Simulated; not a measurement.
# ZrTiO4: properties of a relaxed candidate, part 4 of 4

The task, for ZrTiO4: see how the gap depends on the level of theory.

DFT PBE, scalar-relativistic, plane waves, PAW. Earlier steps stand in the parts before.

### Step 6. Level of theory: LDA

input.yaml reads:

```yaml
crystal:
  lattice:
    - [-1.9584361, 1.9584361, 5.1259942]
    - [1.9584361, -1.9584361, 5.1259942]
    - [1.9584361, 1.9584361, -5.1259942]
  atoms:
    - { symbol: Zr, position: [0.75, 0.25, 0.5] }
    - { symbol: Ti, position: [0.0, 0.0, 0.0] }
    - { symbol: O, position: [0.19354, 0.19354, 0.0] }
    - { symbol: O, position: [0.963287, 0.463287, 0.5] }
    - { symbol: O, position: [0.536713, 0.036713, 0.5] }
    - { symbol: O, position: [0.80646, 0.80646, 0.0] }
basis:
  ecutwfc: 420
kpoints:
  mp_grid: { grid: [10, 10, 10] }
  band_path:
    path:
      - [[0.0, 0.0, 0.0], [0.0, 0.0, 0.5], [0.25, 0.25, 0.25], [0.0, 0.5, 0.0], [0.0, 0.0, 0.0], [0.5, 0.5, -0.5], [0.28649241, 0.71350759, -0.28649241]]
      - [[-0.28649241, 0.28649241, 0.28649241], [0.0, 0.0, 0.0]]
      - [[0.0, 0.0, 0.5], [-0.07298483, 0.07298483, 0.5]]
      - [[0.5, 0.5, -0.07298483], [0.5, 0.5, -0.5]]
    npoints: 14
hamiltonian:
  xc: lda
scf:
  occupations: { method: gaussian, width: 0.02 }
  n_extra_bands: 15
output:
  forces: true
  stress: true
  eigenvalues: true
  populations: true
  dos: { projected: true, de: 0.02, nscf_kmesh: { grid: [15, 15, 15] } }
  bader: true
```

Started as:

```sh
dft run input.yaml --threads 4 --pin off --max-ram 8192MiB --backend cpu --events-out ev --progress --plain --runs-dir out
```

The program printed:

```text
Warning: RAYON_NUM_THREADS=4 ignored (pool sized by the plan → 4); use --threads N
basis.fft_grid_basis auto: the FFT boxes are laid along the combinations [[1, 0, 1], [0, 1, 1], [0, 0, 1]] of the cell's own vectors, 3.917, 3.917 and 5.826 Å long. The dense box has 27×27×40 points. Along the cell's own vectors, as sized, it would have 40×40×40, 2.19 times as many. Of the 8 symmetry operations that the crystal satisfies within crystal.symmetry.tolerance (time reversal apart; of a slab, those that keep its plane) the dense box along the cell's own vectors carries 8, and the one as laid loses 6 of those. basis.fft_grid_basis: typed keeps the cell's own vectors: state it where this run's energies or levels are differenced outside the engine with another run's, or held beside a run that keeps those vectors.
scf.n_extra_bands = 15 over 24 filled bands (N_el = 48.0): the run solves 39 bands
Engine: dft, aarch64-unknown-linux-gnu
Pseudopotentials: kind: paw
Pseudopotential: Zr, paw, valence charge 12, recommended cutoff 420 eV (normal), Zr.paw
Pseudopotential: Ti, paw, valence charge 12, recommended cutoff 420 eV (normal), Ti.paw
Pseudopotential: O, paw, valence charge 6, recommended cutoff 420 eV (normal), O.paw
Functional definition: SPW92
  exchange = slater_x
  correlation = pw_c
Crystal: 6 atoms, lattice volume = 78.642 Å³
Basis set: ecut = 420 eV, 1573 PW (Γ), FFT grids on a1+a3, a2+a3, a3
Bands: 39, of which v1, the nominal top of the filled ones, is band 24 counted from 1 (23 counted from 0)
Symmetry: 8 space group operations
Space group: I-4m2 (ITA 119), of the structure as read, at distance tolerance 4.3e-5 Å
k-points: 102 of 1000 (time reversal used)
Non-local potential: Zr, projectors of the file, l = 0: 3, l = 1: 2, l = 2: 2, l = 3: 2
Non-local potential: Ti, projectors of the file, l = 0: 3, l = 1: 2, l = 2: 3, l = 3: 1
Non-local potential: O, projectors of the file, l = 0: 2, l = 1: 2, l = 2: 1
PAW form: soft (Blöchl's): semilocal exchange-correlation on the pseudo side does not see the compensation charge
PAW frozen core: Zr, regenerated for the run's functional, and the local potential with it (the file was generated under x = pbe(κ = 0.804, μ = 0.2195149727645171), c = pbe(β = 0.06672455060314922))
PAW frozen core: Ti, regenerated for the run's functional, and the local potential with it (the file was generated under x = pbe(κ = 0.804, μ = 0.2195149727645171), c = pbe(β = 0.06672455060314922))
PAW frozen core: O, regenerated for the run's functional, and the local potential with it (the file was generated under x = pbe(κ = 0.804, μ = 0.2195149727645171), c = pbe(β = 0.06672455060314922))
PAW one-centre angular grid: Zr, 590 points (default); XC on 64 Gauss nodes
PAW one-centre angular grid: Ti, 590 points (default); XC on 64 Gauss nodes
PAW one-centre angular grid: O, 110 points (default); XC on 64 Gauss nodes
Initial density: superposition of atomic densities (neutral atoms: chi_scale 0, normalization atom), corrected by the library's trained network
Initial wavefunctions: pseudopotential atomic-orbital guess
Functional: x = slater, c = lda
SCF iter   1: F=—  HF=-8758.368467 eV  |F-HF|=—  |Δ(HF+E_count)|=         —  Δρ=1.90e-2  dr2=2.65e-1  ethr=1.77e-3  ⟨swp⟩=6.0  Hψ=16268  notcnv=0  defer=328
preconditioner: auto → Resta (q_TF=auto, 2.513 Å⁻¹)  ε∞=3.5  [insulator: Δε(μ)=1.902 eV  Ē_g=16.354 eV  σ=0.020 eV  W_gap=1.00  n_scr=24 (ndim 8)  ℏωp=25.8 eV  f_vac=0.119  D(μ)=0.00/eV (n_scr^D=0)  ε∞_Penn≈3.5]
SCF iter   2: F=—  HF=-8758.329630 eV  |F-HF|=—  |Δ(HF+E_count)|=   3.88e-2  Δρ=1.15e-2  dr2=8.92e-2  ethr=5.53e-4  ⟨swp⟩=2.9  Hψ=7109  notcnv=0  defer=723
SCF iter   3: F=—  HF=-8758.312852 eV  |F-HF|=—  |Δ(HF+E_count)|=   1.68e-2  Δρ=3.03e-3  dr2=5.49e-3  ethr=1.86e-4  ⟨swp⟩=2.0  Hψ=5163  notcnv=0  defer=723
SCF iter   4: F=—  HF=-8758.311675 eV  |F-HF|=—  |Δ(HF+E_count)|=   1.18e-3  Δρ=1.20e-3  dr2=9.86e-4  ethr=1.14e-5  ⟨swp⟩=2.6  Hψ=5858  notcnv=0  defer=723
SCF iter   5: F=—  HF=-8758.311510 eV  |F-HF|=—  |Δ(HF+E_count)|=   1.65e-4  Δρ=4.59e-4  dr2=1.56e-4  ethr=2.05e-6  ⟨swp⟩=2.0  Hψ=4363  notcnv=0  defer=723
SCF iter   6: F=—  HF=-8758.311495 eV  |F-HF|=—  |Δ(HF+E_count)|=   1.51e-5  Δρ=1.43e-4  dr2=1.52e-5  ethr=3.25e-7  ⟨swp⟩=2.0  Hψ=4530  notcnv=0  defer=723
SCF iter   7: F=—  HF=-8758.311500 eV  |F-HF|=—  |Δ(HF+E_count)|=   4.48e-6  Δρ=3.10e-5  dr2=7.26e-7  ethr=3.16e-8  ⟨swp⟩=2.2  Hψ=5432  notcnv=0  defer=723
SCF iter   8: F=-8758.311500 eV  HF=-8758.311500 eV  |F-HF|=7.22e-8  |Δ(HF+E_count)|=   1.89e-7  Δρ=9.73e-6  dr2=9.21e-8  ethr=2.08e-10  ⟨swp⟩=9.5  Hψ=19115  notcnv=0
SCF 1 converged in 8 iterations: F = -8758.311500 eV  dr2 = 9.21e-8
NSCF: frozen V_eff on 130 k-points
NSCF: frozen V_eff on 288 k-points
SCF converged after 8 iterations
Free energy (F): -8758.311500 eV
Harris-Foulkes:  -8758.311500 eV  (|F-HF|=7.22e-8)
Internal energy: -8758.311500 eV  (E = F + TS)
E sigma→0 (E₀):  -8758.311500 eV
Fermi energy:    7.850060 eV
--- Per-component energies (eV) ---
  E_band       = -415.631817
  E_kinetic    = 1300.785767
  E_local      = -3501.623987  (includes V_loc(G=0)·N_el)
  E_nonlocal   = 285.152947
  E_hartree    = 1290.816348
  E_xc         = -548.034275
  E_vxc        = -686.306831  (∫ρ·V_xc dr)
  E_paw        = -4431.952148  (= ΣΔE_a)
  E_vpaw       = -395.293623  (= ΣTr[D̂ρ^β])
  E_aug_tail   = 0.010184  (compensation charges beyond the density's cutoff)
  E_ewald      = -3154.550373
  E_core_change = 1.084037  (= ΣΔE_core)
  E_smearing   = -0.000000  (= −TS)
  E_closure    = 0.000000  (closes the sum)
  Σ components = -8758.311500   (vs F -8758.311500, Δ=0.00e0)
--- Forces (eV/Å), atoms counted from 1 ---
  atom   1  Zr    -0.00000000     0.00000000    -0.00000000
  atom   2  Ti    -0.00000000     0.00000000     0.00000000
  atom   3  O      0.00000000     0.00000000    -0.21386605
  atom   4  O      0.00000000     0.00000000    -0.17399772
  atom   5  O      0.00000000     0.00000000     0.17399772
  atom   6  O     -0.00000000     0.00000000     0.21386605
  max |Σ_I F_I| component: 1.11e-16 eV/Å
--- Stress (GPa, compression-positive) ---
       -9.667117       0.000000       0.000000
        0.000000      -9.667117       0.000000
        0.000000       0.000000     -10.285709
  P = ⅓ Tr σ = -9.8733 GPa (-98.733 kbar)
--- Band table (eV; the first three rows and the last of 102) ---
  k-point 0: bands = ["-49.1843", "-40.4847", "-25.8378", "-25.6663", "-25.6663", "-18.7647", "-18.7044", "-18.7044", "-10.3377", "-9.5928", "-9.3848", "-8.7189", "2.5959", "3.0894", "3.0894", "3.4691", "4.7188", "4.7188", "4.9199", "5.7859", "5.7859", "5.8008", "6.3329", "6.3329", "8.9210", "10.2831", "10.2831", "10.7537", "11.3502", "11.8862", "12.4890", "13.1382", "13.1382", "14.8333", "15.6252", "17.2964", "18.8295", "21.1396", "21.1396"]
  k-point 1: bands = ["-49.1841", "-40.4833", "-25.8372", "-25.6715", "-25.6715", "-18.7800", "-18.7411", "-18.7176", "-10.2275", "-9.5071", "-9.3208", "-8.6944", "2.5306", "2.8955", "3.0167", "3.5791", "4.4517", "4.7981", "5.0570", "5.5777", "5.5791", "5.8754", "5.9462", "6.4054", "9.2345", "10.0441", "10.0954", "11.0554", "11.8045", "12.0315", "12.7342", "12.8188", "12.9366", "15.0002", "15.6675", "17.7086", "18.7592", "20.2681", "21.4259"]
  k-point 2: bands = ["-49.1835", "-40.4797", "-25.8354", "-25.6852", "-25.6848", "-18.8462", "-18.8338", "-18.7245", "-9.9328", "-9.2805", "-9.1555", "-8.6291", "2.3616", "2.6164", "2.9110", "3.6926", "4.0080", "4.7872", "4.8803", "5.0865", "5.2319", "5.3439", "6.0466", "6.5486", "9.6581", "9.8447", "10.0677", "11.5477", "12.0182", "12.2914", "12.6503", "12.6536", "13.7481", "15.2102", "15.6629", "18.3870", "18.7740", "19.3050", "21.7475"]
  k-point 101: bands = ["-49.1843", "-40.4850", "-25.8318", "-25.6665", "-25.6665", "-18.7906", "-18.7036", "-18.7036", "-9.9217", "-9.8855", "-9.1920", "-9.0391", "2.8149", "3.1256", "3.1256", "3.1613", "4.6612", "4.6612", "5.1046", "5.5870", "5.5870", "5.6610", "6.5764", "6.5764", "9.0004", "10.2505", "10.2505", "10.6321", "11.2834", "11.7403", "13.0845", "13.0845", "13.6016", "14.6626", "15.5975", "15.9218", "21.2501", "21.4767", "21.6282"]
--- Löwdin populations: 6 sites ---
  site symbol       q [e]
     0     Zr     10.5801
     1     Ti     10.6653
     2      O      6.6254
     3      O      6.6550
     4      O      6.6550
     5      O      6.6254
  spilling = 0.004036 (of n_electrons = 48.000000)
--- Bader charges: 6 sites ---
  site symbol  charge [e]  shift [e]
     0     Zr      2.5647     0.0010
     1     Ti      2.2318     0.0030
     2      O     -1.2280     0.0011
     3      O     -1.1702     0.0009
     4      O     -1.1702     0.0009
     5      O     -1.2280     0.0011
  estimated error of the sums over rays = 5.2e-4 e
```

Run time: 37 s. Hardware: 4 threads of Arm Neoverse V2, shared host; peak memory 0.78 GiB.

Site by site:

```
atom  Löwdin electrons  Bader charge (e)  Bader volume (Å³)
 Zr1             10.58             +2.56               10.8
 Ti2             10.67             +2.23                7.5
  O3              6.63             -1.23               14.9
  O4              6.66             -1.17               15.2
  O5              6.66             -1.17               15.2
  O6              6.63             -1.23               14.9
```

The Löwdin counts miss 0.19 of the 48 electrons, which the atomic orbitals do not span, so they are no charges.

bands.tsv at the labelled points (eV, zero at the valence-band top; the bands nearest the gap):

```
point  band 21  band 22  band 23  band 24  band 25  band 26  band 27  band 28
    Γ    -0.99    -0.98    -0.45    -0.45     2.14     3.50     3.50     3.97
    X    -2.07    -2.03    -0.55     0.00     3.17     3.50     3.93     4.75
    P    -1.86    -1.33    -0.93    -0.08     3.32     3.37     4.06     4.37
    N    -1.72    -1.01    -0.86    -0.76     3.16     3.38     3.59     4.46
    Γ    -0.99    -0.98    -0.45    -0.45     2.14     3.50     3.50     3.97
    M    -1.19    -1.12    -0.20    -0.20     2.22     3.47     3.47     3.85
    S    -1.32    -1.11    -0.82    -0.81     3.15     3.34     3.54     4.52
   S0    -1.32    -1.11    -0.82    -0.81     3.15     3.34     3.54     4.52
    Γ    -0.99    -0.98    -0.45    -0.45     2.14     3.50     3.50     3.97
    X    -2.07    -2.03    -0.55     0.00     3.17     3.50     3.93     4.75
    R    -1.99    -1.76    -0.55    -0.03     3.14     3.45     3.90     4.74
    G    -1.99    -1.76    -0.55    -0.03     3.14     3.45     3.90     4.74
    M    -1.19    -1.12    -0.20    -0.20     2.22     3.47     3.47     3.85
```

Highest filled and lowest empty level along the path:

```
distance (1/Å)  highest filled (eV)  lowest empty (eV)
          0.00                -0.45               2.14
          0.32                -0.31               2.68
          0.65                -0.18               2.97
          0.97                -0.03               3.13
          1.18                 0.00               3.18
          1.27                -0.03               3.21
          1.35                -0.06               3.27
          1.44                -0.08               3.32
          1.67                -0.12               3.17
          1.90                -0.32               2.96
          2.13                -0.69               3.09
          2.37                -0.74               3.14
          2.61                -0.59               2.96
          2.86                -0.48               2.47
          3.10                -0.45               2.14
          3.28                -0.39               2.16
          3.45                -0.28               2.19
          3.63                -0.21               2.22
          3.81                -0.25               2.28
          4.01                -0.48               2.61
          4.20                -0.64               2.97
          4.40                -0.81               3.15
          4.60                -0.82               3.18
          4.86                -0.57               2.98
          5.12                -0.47               2.39
          5.32                 0.00               3.17
          5.37                 0.00               3.17
          5.41                -0.01               3.16
          5.46                -0.02               3.15
          5.55                -0.06               3.10
          5.83                -0.27               2.95
          6.11                -0.39               2.75
          6.38                -0.22               2.25
```

States per cell in windows of 1 eV, from dos.tsv and pdos.tsv (zero at the valence-band top):

```
from  to  total  Zr 4d  Ti 3d  O 2p
  -4  -3   6.01   0.64   0.83  4.31
  -3  -2   4.80   0.35   0.48  3.81
  -2  -1   5.41   0.18   0.31  4.71
  -1   0   4.30   0.09   0.09  4.03
   0   1   0.02   0.00   0.00  0.01
   1   2   0.00   0.00   0.00  0.00
   2   3   1.23   0.05   1.05  0.11
   3   4   4.77   0.27   3.67  0.68
   4   5   2.74   1.59   0.59  0.38
   5   6   4.08   1.82   1.16  0.70
   6   7   3.49   1.23   0.95  0.85
   7   8   1.15   0.38   0.02  0.17
```

A further 27 or so states lie below the table's range.

### Step 7. A run with other settings

input.yaml reads:

```yaml
crystal:
  lattice:
    - [-1.9584361, 1.9584361, 5.1259942]
    - [1.9584361, -1.9584361, 5.1259942]
    - [1.9584361, 1.9584361, -5.1259942]
  atoms:
    - { symbol: Zr, position: [0.75, 0.25, 0.5] }
    - { symbol: Ti, position: [0.0, 0.0, 0.0] }
    - { symbol: O, position: [0.19354, 0.19354, 0.0] }
    - { symbol: O, position: [0.963287, 0.463287, 0.5] }
    - { symbol: O, position: [0.536713, 0.036713, 0.5] }
    - { symbol: O, position: [0.80646, 0.80646, 0.0] }
basis:
  ecutwfc: 420
kpoints:
  mp_grid: { grid: [10, 10, 10] }
hamiltonian:
  xc: lda
  hubbard: { sites: [{ species: Zr, l: d, u_eff: 40.0 }] }
scf:
  occupations: { method: gaussian, width: 0.02 }
  max_iter: 75
output:
  forces: true
  eigenvalues: true
  stress: true
```

Started as:

```sh
dft run input.yaml --threads 4 --pin off --max-ram 8192MiB --backend cpu --events-out ev --progress --plain --runs-dir out
```

The program printed, shortened:

```text
Warning: RAYON_NUM_THREADS=4 ignored (pool sized by the plan → 4); use --threads N
[...]
Zr: projections on atomic orbitals take those of the free atom [Ar 3d10] 4s2 4p6 4d2 5s2, of charge +0.00 (hamiltonian.pseudopotentials.projection_atoms); the dataset's partial waves leave at most 4.4e-6 of an orbital's norm unspanned inside its sphere
[...]
  atom   3  O      0.00000000     0.00000000    -3.15423086
  atom   4  O     -0.00000000     0.00000000     2.70275142
  atom   5  O      0.00000000     0.00000000    -2.70275142
  atom   6  O      0.00000000     0.00000000     3.15423086
[...]
--- Stress (GPa, compression-positive) ---
       28.767817       0.000000       0.000000
        0.000000      28.767817       0.000000
        0.000000       0.000000      24.721410
  P = ⅓ Tr σ = 27.4190 GPa (274.190 kbar)
--- Band table (eV; the first three rows and the last of 102) ---
[...]
Occupation matrices written to <dir>
```

Wall time 9 s (4 threads of Arm Neoverse V2, shared host); peak memory 0.63 GiB.

### Step 8. Can this result be trusted?

This run ends as converged. It gives a pressure of 27 GPa and a largest force of 3.2 eV/Å, far from the sound run.

Look at the input: hamiltonian.hubbard.sites is [{species: Zr, l: d, u_eff: 40.0}]. The U is far outside the few eV that correlated shells need; it reshapes the shell's occupations.

The way back: delete hamiltonian.hubbard.sites.

```
    run     ending                                                   energy change  pressure (GPa)  gap (eV)  force (eV/Å)  cycles  time
 step 6  converged                                                               0            -9.9      2.14          0.21       8  37 s
altered  converged  +3.48 eV/atom (Hubbard term changed: no physical gain or loss)            27.4      2.11          3.15      10   9 s
```

Changing the Hubbard U moves the energy by +3.48 eV/atom, and the pressure goes from -9.9 to 27.4 GPa, the gap on the mesh goes from 2.14 to 2.11 eV and the largest force goes from 0.21 to 3.15 eV/Å. The U term adds an energy of its own, so the shift says nothing about which run is better.

### Step 9. The levels side by side

```
 level  gap (eV)  gap less that of HSE06 (eV)  pressure (GPa)  CPU time  against the first
   PBE      2.22                        -1.46             0.0   2.8 min                × 1
r2SCAN      2.57                        -1.11            -3.6   4.2 min              × 1.5
 HSE06      3.68                        +0.00            -5.8    28 min               × 10
   LDA      2.14                        -1.54            -9.9   2.4 min             × 0.88
```

All at the geometry relaxed with the first. Hybrids ran on coarser meshes and shorter paths, so their times and gaps are not like for like.

### Step 10. Summary of results

What follows sums up all 4 parts.

| quantity | value |
| --- | --- |
| gap (r2SCAN) | 2.57 eV, indirect on the path |
| Bader charges (r2SCAN) | Zr +2.69, Ti +2.37, O -1.29 to -1.24 e |
| gap over the zone (r2SCAN) | 2.57 eV, indirect |
| valence top, conduction bottom (fractional k) (r2SCAN) | (0.000, 0.000, 0.500), (0.000, 0.000, 0.000) |
| hole masses (r2SCAN) | 2.42 to 3.20 m0 along the directions sampled |
| electron masses (r2SCAN) | 0.58 to 9.16 m0 along the directions sampled |
| gap (HSE06) | 3.68 eV, indirect on the path |
| gap (LDA) | 2.14 eV, indirect on the path |
| Bader charges (LDA) | Zr +2.56, Ti +2.23, O -1.23 to -1.17 e |

What this shows: The gap runs from 2.14 eV with LDA to 3.68 eV with HSE06. Exact exchange in HSE06 widens it by 1.46 eV. At this fixed cell LDA gives -9.9 GPa, so it would relax to a smaller volume. HSE06 cost 10 times the CPU time of PBE on a shared host.
